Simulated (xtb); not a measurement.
**[Mg2H2Br2]+ ((HMg-mu-Br)2): levels of theory compared**

We compute a comparison of 3 runs (GFN1-xTB, GFN2-xTB, GFN0-xTB) of [Mg2H2Br2]+ ((HMg-mu-Br)2). 

The results are computed with xtb 6.7.1.

5 further runs of the same task are left out: 5 set aside as unsound or not needed.

## 1. The structure to begin with

The species is [Mg2H2Br2]+ (6 atoms), meant as a doublet with charge +1. Geometry: a GFN2-xTB relaxation, a rough one for these elements and not checked as a minimum. That shape belongs to the parent species and isn't relaxed for this state.

Bond lengths: Mg1–Br3 2.528 Å, Br3–Mg4 2.530 Å, Mg1–Br6 2.530 Å, Mg4–Br6 2.529 Å, Mg1–H2 1.559 Å, Mg4–H5 1.561 Å. Angles: Mg1–Br3–Mg4 90.1°, Br3–Mg1–Br6 89.9°, Br3–Mg4–Br6 89.9°, Mg1–Br6–Mg4 90.1°, H2–Mg1–Br3 135.1°, H2–Mg1–Br6 135.0°, Br3–Mg4–H5 135.1°, H5–Mg4–Br6 135.0°.

## 2. Energy and gradient at GFN1-xTB (run 1)

The input, coord:

```
$coord angs
    -1.0735800    -0.0634600     1.4317800  Mg
    -1.9979900    -0.1100700     2.6864000  H
     0.6019100    -1.6385000     0.3819500  Br
     1.0685600     0.0594700    -1.4352400  Mg
     2.0216400     0.1250400    -2.6696900  H
    -0.6205500     1.6275300    -0.3952100  Br
$end
```

Launch:

```sh
$ xtb coord --json --gfn 1 --grad -c 1 -u 1 > xtb.out 2> xtb.err
```

The log of the run:

```text
* xtb version 6.7.1
[...]
          :  # basis functions                  32          :
[...]
          :  # electrons                        19          :
[...]
          :  Hamiltonian                  GFN1-xTB          :
[...]
          :  net charge                          1          :
          :  unpaired electrons                  1          :
[...]
   *** convergence criteria satisfied after 28 iterations ***
[...]
         ::                     SUMMARY                     ::
         :::::::::::::::::::::::::::::::::::::::::::::::::::::
         :: total energy              -9.849097881089 Eh    ::
         :: gradient norm              0.013144652628 Eh/a0 ::
         :: HOMO-LUMO gap              5.950019890463 eV    ::
         ::.................................................::
         :: SCC energy                -9.870332419489 Eh    ::
         :: -> electrostatic           0.121097594752 Eh    ::
         :: repulsion energy           0.023917574798 Eh    ::
         :: dispersion energy         -0.002683036399 Eh    ::
         :: halogen bond corr.         0.000000000000 Eh    ::
         :: add. restraining           0.000000000000 Eh    ::
         :: total charge               1.000000000000 e     ::
         :::::::::::::::::::::::::::::::::::::::::::::::::::::
[...]
        10        1.4355           -0.6479537             -17.6317 (HOMO)
        11                         -0.4292945             -11.6817 (LUMO)
[...]
     #   Z sym  total        # sym  WBO       # sym  WBO       # sym  WBO
 ---------------------------------------------------------------------------
     1  12 Mg   1.926 --     2 H    0.795     3 Br   0.536     6 Br   0.534
     2   1 H    0.866 --     1 Mg   0.795
     3  35 Br   1.225 --     1 Mg   0.536     4 Mg   0.535     6 Br   0.102
     4  12 Mg   1.926 --     5 H    0.795     6 Br   0.536     3 Br   0.535
     5   1 H    0.866 --     4 Mg   0.795
     6  35 Br   1.224 --     4 Mg   0.536     1 Mg   0.534     3 Br   0.102
 ---------------------------------------------------------------------------
[...]
          | TOTAL ENERGY               -9.849097881089 Eh   |
          | GRADIENT NORM               0.013144652628 Eh/α |
          | HOMO-LUMO GAP               5.950019890463 eV   |
           -------------------------------------------------
[...]
```

Standard error:

```text
normal termination of xtb
```

Run time: 0.039 s. Hardware: 1 thread of Intel Xeon Platinum 8488C (Sapphire Rapids), shared host.

## 3. Energy and gradient at GFN2-xTB (run 2)

The input, .CHRG:

```
1
```

The input, .UHF:

```
1
```

coord is that of step 2.

Launch:

```sh
$ xtb coord --grad --gfn 2 --parallel 1 > out.txt 2> xtb.err
```

The log of the run:

```text
* xtb version 6.7.1
[...]
          :  # basis functions                  42          :
[...]
          :  # electrons                        19          :
[...]
          :  Hamiltonian                  GFN2-xTB          :
[...]
          :  net charge                          1          :
          :  unpaired electrons                  1          :
[...]
   *** convergence criteria satisfied after 22 iterations ***
[...]
         ::                     SUMMARY                     ::
         :::::::::::::::::::::::::::::::::::::::::::::::::::::
         :: total energy              -9.969169964140 Eh    ::
         :: gradient norm              0.004979758375 Eh/a0 ::
         :: HOMO-LUMO gap              6.069875632158 eV    ::
         ::.................................................::
         :: SCC energy                -9.984717011997 Eh    ::
         :: -> isotropic ES            0.152757508490 Eh    ::
         :: -> anisotropic ES          0.005801148068 Eh    ::
         :: -> anisotropic XC         -0.000199696572 Eh    ::
         :: -> dispersion             -0.004316534926 Eh    ::
         :: repulsion energy           0.015547047857 Eh    ::
         :: add. restraining           0.000000000000 Eh    ::
         :: total charge               1.000000000001 e     ::
         :::::::::::::::::::::::::::::::::::::::::::::::::::::
[...]
        10        1.3348           -0.5996571             -16.3175 (HOMO)
        11                         -0.3765933             -10.2476 (LUMO)
[...]
     #   Z          covCN         q      C6AA      α(0)
     1  12 Mg       2.558     0.500   104.594    23.844
     2   1 H        0.853     0.059     2.230     2.340
     3  35 Br       1.525    -0.059   186.663    22.029
     4  12 Mg       2.557     0.500   104.594    23.844
     5   1 H        0.853     0.059     2.227     2.339
     6  35 Br       1.525    -0.059   186.663    22.029
[...]
molecular dipole:
                 x           y           z       tot (Debye)
 q only:        0.001      -0.001      -0.001
   full:       -0.012      -0.009      -0.009       0.044
molecular quadrupole (traceless):
[...]
          | TOTAL ENERGY               -9.969169964140 Eh   |
          | GRADIENT NORM               0.004979758375 Eh/α |
          | HOMO-LUMO GAP               6.069875632158 eV   |
           -------------------------------------------------
[...]
```

Standard error:

```text
normal termination of xtb
```

It took 0.048 s on 1 thread of Intel Xeon Platinum 8488C (Sapphire Rapids), shared host.

## 4. Energy and forces at GFN0-xTB (run 3)

The input, xtb.inp:

```
$chrg 1
$spin 1
$end
```

The input, struc.xyz:

```xyz
6
start
Mg    -1.073580    -0.063460     1.431780
H     -1.997990    -0.110070     2.686400
Br     0.601910    -1.638500     0.381950
Mg     1.068560     0.059470    -1.435240
H      2.021640     0.125040    -2.669690
Br    -0.620550     1.627530    -0.395210
```

Launch:

```sh
$ xtb --json --grad --input xtb.inp --gfn 0 -- struc.xyz > out.txt 2> xtb.err
```

The log of the run:

```text
* xtb version 6.7.1
[...]
          :  # basis functions                  44          :
[...]
          :  # electrons                        19          :
[...]
 Zeroth order Hamiltonian       ...        0 min,  0.000 sec (  8.912%)
[...]
         ::                     SUMMARY                     ::
         :::::::::::::::::::::::::::::::::::::::::::::::::::::
         :: total energy              -8.276193233041 Eh    ::
         :: gradient norm              0.028570767462 Eh/a0 ::
         :: HOMO-LUMO gap              5.653225218326 eV    ::
         ::.................................................::
         :: H0 energy                 -9.587075705775 Eh    ::
         :: repulsion energy           0.010983675735 Eh    ::
         :: electrostat energy         1.301221344235 Eh    ::
         :: -> Gsolv                   0.000000000000 Eh    ::
         ::    -> Gsasa                0.000000000000 Eh    ::
         ::    -> Gshift               0.000000000000 Eh    ::
         :: dispersion energy         -0.001322547235 Eh    ::
         :: short-range corr.          0.000000000000 Eh    ::
         :: add. restraining           0.000000000000 Eh    ::
         :: total charge               1.000000000000 e     ::
         :::::::::::::::::::::::::::::::::::::::::::::::::::::
[...]
        10        1.0096           -0.4200601             -11.4304 (HOMO)
        11                         -0.2123079              -5.7772 (LUMO)
[...]
     #   Z          covCN         q      C6AA      α(0)
     1  12 Mg       2.558     0.375    86.548    22.381
     2   1 H        0.853     0.201     1.101     1.644
     3  35 Br       1.525    -0.076   182.747    21.811
     4  12 Mg       2.557     0.375    86.547    22.381
     5   1 H        0.853     0.201     1.100     1.644
     6  35 Br       1.525    -0.076   182.747    21.811
[...]
          | TOTAL ENERGY               -8.276193233041 Eh   |
          | GRADIENT NORM               0.028570767462 Eh/α |
          | HOMO-LUMO GAP               5.653225218326 eV   |
           -------------------------------------------------
[...]
```

Standard error:

```text
normal termination of xtb
```

Wall time 0.043 s (1 thread of Intel Xeon Platinum 8488C (Sapphire Rapids), shared host).

## 5. Overview of the runs

| run | level | energy (Eh) | HOMO energy (eV) | LUMO energy (eV) | dispersion energy (kJ/mol) | wall time |
| --- | --- | --- | --- | --- | --- | --- |
| 1 | GFN1-xTB | -9.849098 | -17.63 | -11.68 | -7.04 | 0.039 s |
| 2 | GFN2-xTB | -9.969170 | -16.32 | -10.25 | -11.33 | 0.048 s |
| 3 | GFN0-xTB | -8.276193 | -11.43 | -5.78 | -3.47 | 0.043 s |

## 6. Outcome

| quantity | value |
| --- | --- |
| run 3: total energy | -8.27619 Eh |
| run 3: HOMO energy (partly filled) | -11.43 eV |
| run 3: LUMO energy | -5.78 eV |
| run 3: dispersion energy | -3.47 kJ/mol |
| run 3: largest force on an atom | 0.743 eV/Å |
| run 3: mean polarisability (D4 model) | 91.7 bohr³ |

Force-field and semi-empirical energies have zeros of their own, so their totals don't compare. All runs together took 0.13 s, the longest 0.048 s.
